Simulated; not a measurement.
# HfNCl: the cost of one run

Computed with an electronic-structure code (DFT PBE+D3(BJ), scalar-relativistic, plane waves, PAW, unless a step's input says otherwise).

### 1 The structure to begin with

Symmetry: P-3m1, No. 164, trigonal system. Conventional cell: a = 3.565 Å, b = 3.565 Å, c = 23.205 Å, α = 90.00°, β = 90.00°, γ = 120.00°. Around Cl (site symmetry 3m) lie 3 Hf at 2.74 Å. Hf (site symmetry 3m) has 4 N at 2.11 to 2.15 Å and 3 Cl at 2.74 Å as nearest neighbours. Around N (site symmetry 3m) lie 4 Hf at 2.11 to 2.15 Å.

Coordinates:

```cif
data_structure
_symmetry_space_group_name_H-M 'P-3m1'
_symmetry_Int_Tables_number 164
_cell_length_a 3.5646
_cell_length_b 3.5646
_cell_length_c 23.2052
_cell_angle_alpha 90.000
_cell_angle_beta 90.000
_cell_angle_gamma 120.000
_cell_volume 255.35
loop_
_atom_site_label
_atom_site_type_symbol
_atom_site_symmetry_multiplicity
_atom_site_Wyckoff_symbol
_atom_site_fract_x
_atom_site_fract_y
_atom_site_fract_z
_atom_site_occupancy
Cl1 Cl 2 c 0.00000 0.00000 0.36630 1
Hf1 Hf 2 d 0.66667 0.33333 0.44407 1
N1 N 2 d 0.33333 0.66667 0.46320 1
```

Free-standing sheet.

### 2 Relaxing the sheet and its cell in the plane

The input, input.yaml:

```yaml
crystal:
  lattice:
    - [3.5645869, 0.0, 0.0]
    - [-1.78229345, 3.08702281, 0.0]
    - [0.0, 0.0, 23.2052066295]
  atoms:
    - { symbol: Cl, position: [0.0, 0.0, 0.3662971046] }
    - { symbol: Hf, position: [0.66666667, 0.33333333, 0.4440679344] }
    - { symbol: "N", position: [0.33333333, 0.66666667, 0.4631982223] }
    - { symbol: "N", position: [0.66666667, 0.33333333, 0.5368017777] }
    - { symbol: Hf, position: [0.33333333, 0.66666667, 0.5559320656] }
    - { symbol: Cl, position: [0.0, 0.0, 0.6337028954] }
basis:
  ecutwfc: 420.0
  fft_grid_basis: typed
kpoints:
  mp_grid: { grid: [12, 12, 1] }
hamiltonian:
  xc: pbe
  dispersion: d3bj
  pseudopotentials: { kind: paw }
scf:
  occupations: { method: gaussian, width: 0.05 }
output:
  forces: true
  eigenvalues: true
  stress: true
efield:
  axis: 3
  dipole_correction: true
  ramp_width: 0.04
relax:
  adjacent_minimum: "off"
  f_tol: 0.02
  max_steps: 60
  cell: { fix: [c, alpha, beta], stress_tol: 0.05 }
```

Started as:

```sh
$ dft run input.yaml --threads 1 --pin off --max-ram 2211MiB --backend cpu --events-out ev --progress --plain --runs-dir out
```

**Question.** How long does this run take on 1 thread of Arm Neoverse N1, shared host, and how much memory does it need?

About 2.8 min, with a peak of 0.52 GiB.
